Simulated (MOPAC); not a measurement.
# C2H3BrO (acetyl bromide): AM1

Aim: the vertical ionisation energy of C2H3BrO (acetyl bromide) at AM1, from 2 runs. 

The results are computed with MOPAC 23.2.5.

8 further runs of the same task are left out: 1 that didn't finish, 7 set aside as unsound or not needed.

## (1) The structure to begin with

The species is C2H3BrO (7 atoms), meant as a singlet with charge 0. SMILES: `CC(=O)Br`. The shape was relaxed beforehand at AM1.

Bond lengths: C1–C2 1.490 Å, C2–O3 1.225 Å, C2–Br4 1.947 Å, C1–H5 1.119 Å, C1–H6 1.118 Å, C1–H7 1.118 Å. Angles: C1–C2–O3 124.2°, C1–C2–Br4 113.3°, O3–C2–Br4 122.6°, C2–C1–H5 110.0°, C2–C1–H6 110.1°, C2–C1–H7 110.1°, H5–C1–H6 109.0°, H5–C1–H7 109.0°, H6–C1–H7 108.7°.

## (2) The harmonic vibrations at AM1

The input, job.mop:

```
AM1 THERMO SINGLET FORCE AUX(PRECISION=6) THREADS=1
acetyl bromide

C 0.310899 1 0.580970 1 0.222880 1
C -0.354901 1 -0.732913 1 -0.003252 1
O -0.603642 1 -1.539355 1 0.884062 1
Br -0.802153 1 -1.057044 1 -1.870536 1
H 0.546248 1 0.709616 1 1.309184 1
H -0.361261 1 1.412904 1 -0.104171 1
H 1.261356 1 0.635984 1 -0.363949 1
```

Started as:

```sh
$ mopac job.mop
```

job.out:

```text
MOPAC v23.2.5
AM1 CALCULATION RESULTS
[...]
           Empirical Formula: C2 H3 O Br  =     7 atoms
      MOLECULAR POINT GROUP   :   Cs
[...]
 DIPOLE           X         Y         Z       TOTAL
 POINT-CHG.    -2.310    -0.646     0.000     2.399
 HYBRID        -0.244     0.232     0.000     0.337
 SUM           -2.554    -0.413     0.001     2.587
          GRADIENT NORM =   0.04125
[...]
          ZERO POINT ENERGY      29.725 KCAL/MOL
[...]
 FREQUENCY           155.81         C 1 -- H 7         +34.1% (381.8%)      0.1%
[...]
 FREQUENCY           305.92         C 1 -- C 2         +26.5% (264.8%)      0.1%
[...]
 FREQUENCY          2056.78         C 2 -- O 3         +51.3% ( 99.3%)     99.6%
[...]
 FREQUENCY          3050.84         C 1 -- H 6         +49.1% ( 72.2%)     97.7%
[...]
 FREQUENCY          3053.33         C 1 -- H 5         +66.7% ( 84.2%)     99.4%
[...]
 FREQUENCY          3143.52         C 1 -- H 6         +34.1% ( 56.3%)     96.5%
[...]
   TEMP. (K)   PARTITION FUNCTION   H.O.F.    ENTHALPY  HEAT CAPACITY ENTROPY
                                   KCAL/MOL   CAL/MOLE    CAL/K/MOL  CAL/K/MOL
 298.00  VIB.     0.3345D+01                  1137.9050     8.4076     6.2180
         ROT.     0.1030D+06                   888.2803     2.9808    25.9172
         INT.     0.3444D+06                  2026.1853    11.3884    32.1351
         TRA.     0.1318D+28                  1480.4672     4.9680    40.3316
         TOT.                      -34.372    3506.6525    16.3564    72.4667
 200.00  VIB.     0.1833D+01                   453.5294     5.5175     3.4713
         ROT.     0.5661D+05                   596.1613     2.9808    24.7285
[...]
           FORCE CONSTANT IN CARTESIAN COORDINATES (Millidynes/A)
    ATOM   CHEMICAL       X               Y               Z
   NUMBER   SYMBOL  FORCE CONSTANT  FORCE CONSTANT  FORCE CONSTANT
      1       C        8.571769        8.312850        7.674666
      2       C       11.826112       12.757176        2.551842
      3       O        6.618372       12.280857        0.351815
      4      Br        0.816613        2.687134        0.121412
      5       H        1.341056        4.721996        0.636983
      6       H        1.306873        1.663415        3.695327
      7       H        1.306415        1.665008        3.694193
[...]
 * JOB ENDED NORMALLY *
[...]
```

Wall time 0.1 s (1 thread of Arm Neoverse N1, shared host).

## (3) The doublet cation: a single-point energy at AM1

The input, c2h3bro.mop:

```
DOUBLET CHARGE=1 DISP 1SCF UHF AM1 THREADS=1 AUX(PRECISION=6)


C      0.310899 +1     0.580970 +1     0.222880 +1
C     -0.354901 +1    -0.732913 +1    -0.003252 +1
O     -0.603642 +1    -1.539355 +1     0.884062 +1
Br    -0.802153 +1    -1.057044 +1    -1.870536 +1
H      0.546248 +1     0.709616 +1     1.309184 +1
H     -0.361261 +1     1.412904 +1    -0.104171 +1
H      1.261356 +1     0.635984 +1    -0.363949 +1
```

Started as:

```sh
$ mopac c2h3bro.mop
```

c2h3bro.out:

```text
MOPAC v23.2.5
AM1 CALCULATION RESULTS
[...]
           Empirical Formula: C2 H3 O Br  =     7 atoms
      MOLECULAR POINT GROUP   :   Cs
[...]
     SCF FIELD WAS ACHIEVED
[...]
                              SUM =        210.27133 KCAL/MOL = FINAL HEAT OF FORMATION
          TOTAL ENERGY            =       -960.45770 EV
          ELECTRONIC ENERGY       =      -2349.04375 EV
          CORE-CORE REPULSION     =       1388.58605 EV
          COSMO AREA              =        107.10 SQUARE ANGSTROMS
          COSMO VOLUME            =         92.95 CUBIC ANGSTROMS
          IONIZATION POTENTIAL    =         17.635895 EV
          ALPHA SOMO LUMO (EV)    =        -17.724 -7.401
          BETA  SOMO LUMO (EV)    =        -17.636 -9.758
          NO. OF ALPHA ELECTRONS  =         12
          NO. OF BETA  ELECTRONS  =         11
          MOLECULAR WEIGHT        =        122.9491         POINT GROUP:  Cs
[...]
                             CARTESIAN COORDINATES
   1    C        0.310899000     0.580970000     0.222880000
   2    C       -0.354901000    -0.732913000    -0.003252000
   3    O       -0.603642000    -1.539355000     0.884062000
   4   Br       -0.802153000    -1.057044000    -1.870536000
   5    H        0.546248000     0.709616000     1.309184000
   6    H       -0.361261000     1.412904000    -0.104171000
   7    H        1.261356000     0.635984000    -0.363949000
           Empirical Formula: C2 H3 O Br  =     7 atoms
      MOLECULAR POINT GROUP   :   Cs
[...]
              NET ATOMIC CHARGES AND DIPOLE CONTRIBUTIONS
  ATOM NO.   TYPE          CHARGE      No. of ELECS.   s-Pop       p-Pop
    1          C          -0.248877        4.2489     1.24100     3.00788
    2          C           0.187480        3.8125     1.32275     2.48977
    3          O          -0.035706        6.0357     1.91422     4.12148
    4         Br           0.568330        6.4317     1.98150     4.45017
    5          H           0.199208        0.8008     0.80079
    6          H           0.165147        0.8349     0.83485
    7          H           0.164418        0.8356     0.83558
 DIPOLE           X         Y         Z       TOTAL
 POINT-CHG.     1.300     2.550     0.506     2.907
 HYBRID        -0.091    -0.186    -0.009     0.207
 SUM            1.209     2.365     0.497     2.702
[...]
                    (S**2)  =    0.804872
[...]
 * JOB ENDED NORMALLY *
[...]
```

Run time: 0.04 s. Hardware: 1 thread of Arm Neoverse N1, shared host.

## (4) Results

At AM1:

| quantity | value |
| --- | --- |
| run 2, AM1: heat of formation | -34.4 kcal/mol |
| run 2, AM1: lowest harmonic wavenumber | 156 cm⁻¹ |
| run 2, AM1: highest harmonic wavenumber | 3144 cm⁻¹ |
| run 2, AM1: zero-point energy | 124.4 kJ/mol |
| doublet cation: total energy | -35.29617 Eh |
| doublet cation: HOMO energy (over α and β) | -17.64 eV |
| doublet cation: LUMO energy (over α and β) | -9.76 eV |
| doublet cation: heat of formation | 210.3 kcal/mol |
| doublet cation: ⟨S²⟩ | 0.805 |
| vertical ionisation energy (to the doublet cation) | 10.609 eV |

The vertical ionisation energy comes to 10.61 eV (245 kcal/mol). All 15 modes (run 2, AM1) are real, so the shape is a minimum at this level.
